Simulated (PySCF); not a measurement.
# Si₃BH₉: a tour of settings, part 2 of 2

PySCF 2.14.0. Atoms count from 0. Earlier steps stand in the parts before.

## (4) J couplings: B97-D/IGLO-III

The job: settings as JSON, then the geometry in Å.

```
{"job": {"kind": "j", "xc": "B97-D", "basis": "IGLO-III", "scf": {"aux": "def2-qzvpp-jkfit", "conv": 1e-08}}, "charge": 0, "multiplicity": 1}
B     -2.361919     0.432107     0.216443
Si    -1.332641    -0.967336    -0.630139
Si     0.862570    -0.865052     0.196696
Si     1.974250     1.115680    -0.238656
H     -2.359078     1.524273    -0.207504
H     -2.941552     0.257599     1.219154
H     -1.813202    -2.349034    -0.445923
H     -1.195396    -0.873681    -2.097413
H      1.641928    -2.009072    -0.302108
H      0.846770    -1.096833     1.653138
H      3.352475     1.171606     0.253333
H      2.042181     1.406582    -1.673102
H      1.279224     2.253646     0.373842
```

Method: B97-D/IGLO-III indirect spin-spin coupling, non-relativistic, gas phase.

Standard output:

```text
final grid: 95336 points
cycle   1  E = -898.6635139343  dE = -2.746e-01  |g| = 2.734e-01  |ddm| = 2.506e+00
cycle   2  E = -898.6711477313  dE = -7.634e-03  |g| = 1.885e-01  |ddm| = 4.509e-01
cycle   3  E = -898.6800199132  dE = -8.872e-03  |g| = 9.730e-02  |ddm| = 2.548e-01
cycle   4  E = -898.6837086708  dE = -3.689e-03  |g| = 2.023e-02  |ddm| = 1.073e-01
cycle   5  E = -898.6838583216  dE = -1.497e-04  |g| = 4.230e-03  |ddm| = 2.019e-02
cycle   6  E = -898.6838638632  dE = -5.542e-06  |g| = 1.540e-03  |ddm| = 5.236e-03
cycle   7  E = -898.6838646733  dE = -8.101e-07  |g| = 2.936e-04  |ddm| = 1.518e-03
cycle   8  E = -898.6838646998  dE = -2.643e-08  |g| = 8.790e-05  |ddm| = 3.260e-04
cycle   9  E = -898.6838647022  dE = -2.495e-09  |g| = 1.999e-05  |ddm| = 8.941e-05
converged SCF energy = -898.6838647022

Indirect spin-spin couplings (Hz)
  i      j    bonds     total        FC       PSO       DSO        SD
  0 B    1 Si   1    -94.175   -95.754     2.222    -0.059    -0.584
  0 B    2 Si   2     -8.515    -8.427    -0.079     0.007    -0.016
  0 B    3 Si   3      0.396     0.376     0.011     0.001     0.008
  0 B    4 H    1    116.076   117.650    -2.353     0.362     0.417
  0 B    5 H    1    117.243   118.828    -2.349     0.349     0.415
  0 B    6 H    2      3.088     3.341     0.133    -0.437     0.051
  0 B    7 H    2      2.700     2.956     0.111    -0.417     0.050
  0 B    8 H    3      6.925     6.939     0.403    -0.421     0.005
  0 B    9 H    3     -0.186    -0.246     0.046    -0.013     0.026
  0 B   12 H    4      0.310     0.242    -0.099     0.163     0.004
  1 Si   2 Si   1     56.959    56.129    -1.616     0.035     2.411
  1 Si   3 Si   2      4.951     5.174    -0.064    -0.010    -0.149
  1 Si   4 H    2     -8.140    -8.539     0.344     0.114    -0.059
  1 Si   5 H    2     -8.042    -8.426     0.328     0.123    -0.068
  1 Si   6 H    1   -184.119  -183.803     0.179    -0.201    -0.295
  1 Si   7 H    1   -177.116  -176.732     0.112    -0.212    -0.284
  1 Si   8 H    2      2.395     2.340    -0.026     0.122    -0.041
  1 Si   9 H    2     -2.227    -2.240    -0.040     0.115    -0.061
  1 Si  10 H    3     -8.764    -8.785    -0.169     0.212    -0.023
  1 Si  11 H    3      0.274     0.250    -0.024     0.021     0.027
  1 Si  12 H    3      0.397     0.349    -0.009     0.030     0.027
  2 Si   3 Si   1     93.156    92.379    -1.577     0.029     2.324
  2 Si   4 H    3      1.246     1.162    -0.053     0.057     0.081
  2 Si   5 H    3      0.958     0.876    -0.061     0.065     0.078
  2 Si   6 H    2      4.788     4.760    -0.036     0.099    -0.036
  2 Si   7 H    2      5.155     5.163    -0.022     0.075    -0.061
  2 Si   8 H    1   -187.211  -187.061     0.415    -0.235    -0.330
  2 Si   9 H    1   -178.818  -178.565     0.314    -0.241    -0.325
  2 Si  10 H    2     -2.824    -2.845    -0.075     0.168    -0.072
  2 Si  11 H    2     -5.093    -5.099    -0.044     0.142    -0.093
  2 Si  12 H    2     -6.229    -6.265    -0.015     0.132    -0.081
  3 Si   4 H    4     -0.423    -0.444     0.030    -0.032     0.024
  3 Si   6 H    3     -9.575    -9.591    -0.174     0.211    -0.020
  3 Si   7 H    3     -0.471    -0.512    -0.004     0.017     0.027
  3 Si   8 H    2     -2.527    -2.558    -0.038     0.143    -0.074
  3 Si   9 H    2     -1.131    -1.168    -0.021     0.131    -0.073
  3 Si  10 H    1   -197.091  -197.044     0.436    -0.149    -0.334
  3 Si  11 H    1   -190.841  -190.753     0.399    -0.161    -0.327
  3 Si  12 H    1   -187.753  -187.643     0.370    -0.165    -0.315
  4 H    5 H    2     -6.781    -6.557     1.760    -1.984         -
  4 H    6 H    3      8.482     8.693     1.593    -1.804         -
  4 H    7 H    3      1.409     1.466     0.324    -0.382         -
  4 H    8 H    4     -0.578    -0.468     1.019    -1.128         -
  4 H    9 H    4      0.175     0.215     0.475    -0.514         -
  4 H   10 H    5      0.288     0.369     0.623    -0.703         -
  4 H   12 H    5      0.855     0.774    -0.727     0.808         -
  5 H    6 H    3      1.394     1.457     0.387    -0.451         -
  5 H    7 H    3      7.410     7.618     1.561    -1.769         -
  5 H    8 H    4     -0.261    -0.162     0.935    -1.034         -
  5 H    9 H    4      0.255     0.228    -0.142     0.168         -
  6 H    7 H    2      1.211     1.406     1.191    -1.386         -
  6 H    8 H    3      2.858     2.891     0.024    -0.058         -
  6 H    9 H    3      0.686     0.754     0.276    -0.345         -
  6 H   10 H    4      1.972     2.091     0.898    -1.018         -
  6 H   11 H    4     -0.201    -0.095     0.766    -0.873         -
  6 H   12 H    4     -0.465    -0.348     0.865    -0.981         -
  7 H    8 H    3      1.687     1.742     0.179    -0.234         -
  7 H    9 H    3      8.828     9.058     1.598    -1.828         -
  7 H   10 H    4     -0.426    -0.315     0.788    -0.899         -
  7 H   11 H    4      0.440     0.384    -0.498     0.554         -
  7 H   12 H    4      0.234     0.291     0.321    -0.378         -
  8 H    9 H    2     -5.211    -5.021     1.143    -1.333         -
  8 H   10 H    3     -0.013     0.058     0.320    -0.390         -
  8 H   11 H    3     -0.420    -0.333     0.438    -0.525         -
  8 H   12 H    3     11.651    11.891     1.649    -1.888         -
  9 H   10 H    3      0.065     0.140     0.341    -0.415         -
  9 H   11 H    3     10.623    10.862     1.653    -1.892         -
  9 H   12 H    3      0.034     0.105     0.295    -0.365         -
 10 H   11 H    2     -2.618    -2.354     1.608    -1.873         -
 10 H   12 H    2     -2.849    -2.587     1.585    -1.847         -
 11 H   12 H    2     -4.080    -3.821     1.552    -1.811         -
```

Wall time 51 s (1 thread of Arm Neoverse N1, shared host); peak memory 0.74 GiB.

A choice of the couplings up to four bonds, sorted by the number of bonds, with means over like pairs; isotopes 11B, 1H, 29Si:

| pair | bonds | J (Hz) | Fermi contact (Hz) | dihedral (°) |
| --- | --- | --- | --- | --- |
| Si3–H10 | 1 | -191.9 | -191.8 | – |
| Si2–H8 | 1 | -183.0 | -182.8 | – |
| Si1–H6 | 1 | -180.6 | -180.3 | – |
| B0–H4 | 1 | 116.7 | 118.2 | – |
| B0–Si1 | 1 | -94.2 | -95.8 | – |
| Si2–Si3 | 1 | 93.2 | 92.4 | – |
| Si1–Si2 | 1 | 57.0 | 56.1 | – |
| B0–Si2 | 2 | -8.5 | -8.4 | – |
| Si1–H4 | 2 | -8.1 | -8.5 | – |
| H4–H5 | 2 | -6.8 | -6.6 | – |
| H8–H9 | 2 | -5.2 | -5.0 | – |
| Si2–H6 | 2 | 5.0 | 5.0 | – |
| Si1–Si3 | 2 | 5.0 | 5.2 | – |
| Si2–H10 | 2 | -4.7 | -4.7 | – |
| H10–H11 | 2 | -3.2 | -2.9 | – |
| B0–H6 | 2 | 2.9 | 3.1 | – |
| H6–H8 | 3 | 5.8 | 6.0 | – |
| Si3–H6 | 3 | -5.0 | -5.1 | – |
| H4–H6 | 3 | 4.7 | 4.8 | – |
| H8–H10 | 3 | 3.7 | 3.8 | – |
| B0–H8 | 3 | 3.4 | 3.3 | – |
| Si1–H10 | 3 | -2.7 | -2.7 | – |
| H6–H9 | 3 | 1.2 | 1.2 | -65 |
| Si2–H4 | 3 | 1.1 | 1.0 | 85 |

Where two rows join the same classes of atoms, they are different kinds of pair (such as cis and trans), each a mean over its own pairs alone.

Means hide unlike values in this fixed geometry: H6–H8 from 2.9 to 8.8 Hz; Si3–H6 from -9.6 to -0.5 Hz; H4–H6 from 1.4 to 8.5 Hz. They hold only if the pairs exchange fast.

The spin-dipole term was solved for some atoms only; pairs without it lack that part.

Quadrupole couplings from the field gradients of the same density:

| atom | isotope | eQq/h (MHz) | η |
| --- | --- | --- | --- |
| B0 | 11B | 6.352 | 0.04 |

Shifts (PBE0/pcSseg-1, unscaled) and these couplings together give the proton spectrum at 600 MHz below. Couplings to quadrupolar nuclei are left out.

1H NMR δ 10.71 (br, 2H), 3.91 (m, 2H), 3.49 (m, 2H), 3.47 (m, 3H).

## (5) Shielding tensors: wB97X/pcSseg-1

Same as in step 4 but for these lines:

```diff
@@ -1,2 +1,2 @@
-{"job": {"kind": "j", "xc": "B97-D", "basis": "IGLO-III", "scf": {"aux": "def2-qzvpp-jkfit", "conv": 1e-08}}, "charge": 0, "multiplicity": 1}
+{"job": {"kind": "nmr", "xc": "wB97X", "basis": "pcSseg-1", "pop": false, "scf": {"level_shift": 0.3}, "grid": 3}, "charge": 0, "multiplicity": 1}
 B     -2.361919     0.432107     0.216443
```

With the program's defaults for keys left out, this is: GIAO wB97X/pcSseg-1 NMR shielding, non-relativistic, gas phase.

Standard output:

```text
final grid: 159864 points
cycle   1  E = -898.5738386159  dE = -1.619e-01  |g| = 3.404e-01  |ddm| = 2.984e+00
cycle   2  E = -898.6214915124  dE = -4.765e-02  |g| = 1.033e-01  |ddm| = 4.135e-01
cycle   3  E = -898.6264432712  dE = -4.952e-03  |g| = 4.416e-02  |ddm| = 1.876e-01
cycle   4  E = -898.6275490994  dE = -1.106e-03  |g| = 1.797e-02  |ddm| = 9.350e-02
cycle   5  E = -898.6278290106  dE = -2.799e-04  |g| = 7.821e-03  |ddm| = 5.509e-02
cycle   6  E = -898.6279008269  dE = -7.182e-05  |g| = 3.638e-03  |ddm| = 3.134e-02
cycle   7  E = -898.6279192487  dE = -1.842e-05  |g| = 1.687e-03  |ddm| = 1.586e-02
cycle   8  E = -898.6279236660  dE = -4.417e-06  |g| = 8.243e-04  |ddm| = 6.893e-03
cycle   9  E = -898.6279248175  dE = -1.152e-06  |g| = 4.068e-04  |ddm| = 3.094e-03
cycle  10  E = -898.6279251050  dE = -2.875e-07  |g| = 2.023e-04  |ddm| = 1.368e-03
cycle  11  E = -898.6279251805  dE = -7.548e-08  |g| = 9.959e-05  |ddm| = 6.325e-04
cycle  12  E = -898.6279251987  dE = -1.822e-08  |g| = 4.770e-05  |ddm| = 2.950e-04
cycle  13  E = -898.6279252028  dE = -4.066e-09  |g| = 2.260e-05  |ddm| = 1.369e-04
cycle  14  E = -898.6279252037  dE = -8.824e-10  |g| = 1.084e-05  |ddm| = 6.311e-05
level shift removed, Fock matrix diagonalised once more
converged SCF energy = -898.6279252037

GIAO shielding tensors (ppm)
atom      isotropic    diamagn.    paramagn.     s11        s22        s33       span
  0 B       -9.361     198.426    -207.787   -138.270    -45.977    156.164    294.434
  1 Si     471.874     881.156    -409.282    442.114    470.894    502.614     60.500
  2 Si     490.362     880.823    -390.461    479.048    487.015    505.023     25.974
  3 Si     470.653     879.683    -409.030    458.293    468.910    484.755     26.463
  4 H       21.445      30.386      -8.941      8.081     26.793     29.461     21.380
  5 H       21.397      29.973      -8.576      8.613     26.747     28.830     20.218
  6 H       28.010      29.623      -1.613     24.948     25.296     33.786      8.838
  7 H       28.062      29.983      -1.921     24.789     26.285     33.113      8.325
  8 H       28.429      29.549      -1.120     24.762     26.092     34.432      9.670
  9 H       28.553      30.071      -1.518     24.796     26.323     34.541      9.744
 10 H       28.318      28.741      -0.423     24.737     25.730     34.487      9.750
 11 H       28.349      29.385      -1.036     24.979     26.388     33.681      8.701
 12 H       28.596      29.784      -1.188     25.080     26.754     33.953      8.873
```

It took 35 s on 1 thread of Arm Neoverse N1, shared host; peak memory 0.67 GiB.

In short: δ B0 111.1, Si3 -113.6, Si1 -114.8, Si2 -133.3, H4 10.39, H6 3.77 ppm (means over like atoms).

## (6) TDDFT and polarisability: PBE0/ANO-RCC-VDZP in tetrahydrofuran

Same as in step 5 but for these lines:

```diff
@@ -1,2 +1,2 @@
-{"job": {"kind": "nmr", "xc": "wB97X", "basis": "pcSseg-1", "pop": false, "scf": {"level_shift": 0.3}, "grid": 3}, "charge": 0, "multiplicity": 1}
+{"job": {"kind": "uv", "xc": "PBE0", "basis": "ANO-RCC-VDZP", "solvent": "tetrahydrofuran", "nstates": 3, "ntriplets": 5, "tda": true}, "charge": 0, "multiplicity": 1}
 B     -2.361919     0.432107     0.216443
```

Level: TDA PBE0/ANO-RCC-VDZP, vertical, IEF-PCM tetrahydrofuran (non-equilibrium linear response), core orbitals frozen in the response.

Standard output:

```text
coarse grid: 11544 points
cycle   1  E = -897.9021748979  dE = -1.894e-01  |g| = 1.382e-01  |ddm| = 4.273e+00
cycle   2  E = -897.9073496521  dE = -5.175e-03  |g| = 7.959e-02  |ddm| = 2.740e-01
cycle   3  E = -897.9097658578  dE = -2.416e-03  |g| = 2.424e-02  |ddm| = 1.370e-01
cycle   4  E = -897.9100194098  dE = -2.536e-04  |g| = 3.483e-03  |ddm| = 3.356e-02
cycle   5  E = -897.9100244622  dE = -5.052e-06  |g| = 6.884e-04  |ddm| = 5.362e-03
final grid: 95336 points
cycle   6  E = -897.9162244753  dE = -1.184e-05  |g| = 2.021e-03  |ddm| = 2.080e-02
cycle   7  E = -897.9162249530  dE = -4.777e-07  |g| = 1.677e-03  |ddm| = 4.619e-03
cycle   8  E = -897.9162260407  dE = -1.088e-06  |g| = 1.181e-04  |ddm| = 2.164e-03
cycle   9  E = -897.9162260469  dE = -6.204e-09  |g| = 4.114e-05  |ddm| = 2.136e-04
cycle  10  E = -897.9162260476  dE = -6.821e-10  |g| = 1.024e-05  |ddm| = 6.164e-05
converged SCF energy = -897.9162260476

Static polarisability (au): isotropic 128.815, principal 108.288 126.970 151.188

Singlet excitations
state   eV       nm        f      main configurations
  1   4.3700    283.7   0.10216   H->L 0.66, H-1->L 0.17, H-2->L 0.11
  2   4.8714    254.5   0.03582   H-1->L 0.70, H->L 0.25
  3   5.2283    237.1   0.03283   H-2->L 0.54, H-3->L 0.32

Triplet excitations (Tamm-Dancoff, eV): 3.3243 4.3763 4.6319 5.1171 5.8151
```

Wall time 15 s (1 thread of Arm Neoverse N1, shared host); peak memory 0.62 GiB.

This run: HOMO -7.93 eV, LUMO -2.40 eV; lowest singlet 4.37 eV.

## (7) Side by side: NMR shifts

Shifts (ppm) of some atoms, chosen among heavy atoms and hydrogens apart, means over like atoms, with basis size and wall time:

| run | H4 | H6 | H8 | B0 | Si1 | Si3 | Si2 | functions | time |
| --- | --- | --- | --- | --- | --- | --- | --- | --- | --- |
| PBE0/pcSseg-1 | 10.71 | 3.91 | 3.49 | 116.5 | -111.5 | -113.4 | -128.8 | 134 | 24 s |
| wB97X/pcSseg-1 | 10.39 | 3.77 | 3.32 | 111.1 | -114.8 | -113.6 | -133.3 | 134 | 35 s |

## (8) Comparing the runs: electronic excitations

Excitations and ground-state properties, with basis size and wall time:

| run | lowest singlet (eV) | brightest (eV) | f | gap (eV) | α (Å³) | μ (D) | functions | time |
| --- | --- | --- | --- | --- | --- | --- | --- | --- |
| PBE0/def2-SVPD | 4.26 | 4.26 | 0.060 | 5.46 | 15.86 | 0.29 | 164 | 27 s |
| PBE0/ANO-RCC-VDZP in tetrahydrofuran | 4.37 | 4.37 | 0.102 | 5.53 | 19.09 | 0.42 | 113 | 15 s |

## (9) Summary of results

This closing draws on all 2 parts.

| quantity | value |
| --- | --- |
| 1H shifts against TMS (PBE0/pcSseg-1, means over atoms taken as alike) | 10.71, 3.91, 3.49, 3.47 ppm |
| 11B shifts against BF3·OEt2 (PBE0/pcSseg-1) | 116.5 ppm |
| 29Si shifts against TMS (PBE0/pcSseg-1) | -111.5, -113.4, -128.8 ppm |
| potential on the surface of density 0.002 e/bohr³, 1st and 99th percentile | -0.03 V and 1.75 V |
| lowest singlet (PBE0/def2-SVPD) | 4.26 eV (291 nm), f = 0.060 |
| lowest triplet | 3.30 eV |
| largest coupling of the table (B97-D/IGLO-III) | 1J(Si,H) Si3–H10, -191.9 Hz (mean over like pairs) |
| range of the shift of B0 | 111.1 to 116.5 ppm |
| range of the lowest singlet | 4.26 to 4.37 eV |

What this shows: Single values in the summary come from the first sound run of each kind (PBE0/pcSseg-1; PBE0/def2-SVPD; B97-D/IGLO-III), which need not be the best level. At PBE0/pcSseg-1: The widest tensor belongs to B0: span 304 ppm, with a paramagnetic part of -214 ppm. By nearest atom (PBE0/pcSseg-1), the HOMO sits on Si1, Si2 about 26 % each; B0 12 % and the LUMO on B0 52 %; H4, H5 about 12 % each. The lowest singlet, at 4.26 eV, is HOMO→LUMO 0.65, HOMO−1→LUMO 0.18 and is bright. The lowest triplet lies 0.97 eV below the lowest singlet (triplets in Tamm-Dancoff, singlets in full TDDFT). Of the pairs tabulated at B97-D/IGLO-III, Si3–H10 (mean over like pairs) couples most strongly (-191.9 Hz; Fermi contact -191.8 Hz). Couplings across rotatable bonds belong to this one conformer; where others are populated, the observed values are averages, and the simulated multiplets take (2 J gauche + J anti)/3 across rotating chain bonds. In ppm, B0 moves most: its shift spreads over 5.4 ppm, from 111.1 (wB97X/pcSseg-1) to 116.5 (PBE0/pcSseg-1). The lowest singlet runs from 4.26 eV (PBE0/def2-SVPD) to 4.37 eV (PBE0/ANO-RCC-VDZP in tetrahydrofuran), while the orbital gap spans 5.46 to 5.53 eV. Some runs use the Tamm-Dancoff approximation and others full TDDFT, which shifts states apart from functional and basis. The lowest state need not be the same one in every run. The runs solved for a few states only, so the brightest column depends on that window.
